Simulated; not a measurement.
Debugging an active-space calculation of C₂H₂Se, SMILES C#C[SeH] (unnamed code through its Python package).

Contents of `c2h2se.xyz`:
```text
5

C    -0.87780   -0.97910    0.08330
C     0.04860   -0.24450    0.19540
Se    1.55540    0.84750    0.37780
H    -1.71130   -1.53170   -0.04160
H     2.42576    4.34263   -1.53554
```

The script, `c2h2se_cas.py`:
```python
import dft as az

molecule = az.Crystal.molecule_from_extxyz('c2h2se.xyz')

calculation = molecule.calculation().basis(gaussian='def2-SVP').correlation(active_electrons=6, active_orbitals=7)
for method in [None]:
    summary = (calculation if method is None else calculation.correlation(method)).run(threads=1).report
    space = summary['configurations']
    state = space['states'][0]
    print(method or 'casscf', f'total {summary["free_energy_ev"] / 27.211386246:.6f} Ha, active-space state {state["energy"]["hartree"]:.6f} Ha, mean field {summary["reference_energy_ev"] / 27.211386246:.6f} Ha')
    print('  determinants', state['n_determinants'], ' natural occupations', [round(n, 3) for n in space['natural_occupations']])
print('effectively unpaired electrons, sum of min(n, 2 - n):', round(sum(min(n, 2 - n) for n in space['natural_occupations']), 3))
```

`python c2h2se_cas.py` gives:
```text
casscf total -2476.278819 Ha, active-space state -2476.278819 Ha, mean field -2476.045716 Ha
  determinants 1225  natural occupations [1.942, 1.94, 1.068, 0.932, 0.058, 0.056, 0.004]
effectively unpaired electrons, sum of min(n, 2 - n): 2.099
```

No error stopped it. What is wrong with the input all the same?

The fault: one atom is pulled far from the rest. The change:

```diff
--- c2h2se.xyz
+++ c2h2se.xyz
@@ -7 +7 @@
-H     2.42576    4.34263   -1.53554
+H     1.03500    1.83410   -0.65630
```

The mended script runs so:

`python c2h2se_cas.py` gives:
```text
casscf total -2476.402746 Ha, active-space state -2476.402746 Ha, mean field -2476.299349 Ha
  determinants 1225  natural occupations [1.981, 1.944, 1.942, 0.057, 0.055, 0.017, 0.004]
effectively unpaired electrons, sum of min(n, 2 - n): 0.266
```

Reading the output:
- Total energies depend on the basis set; only differences at equal settings carry meaning.
- The geometry is a force-field or estimated start, not a minimum of this method, and the basis set is short of its limit. The active space starts as a window about the frontier orbitals and is then optimised, not chosen by chemistry.
- Timing: 24 s on 1 thread of Arm Neoverse V1, on a shared host, peak memory 0.24 GiB.
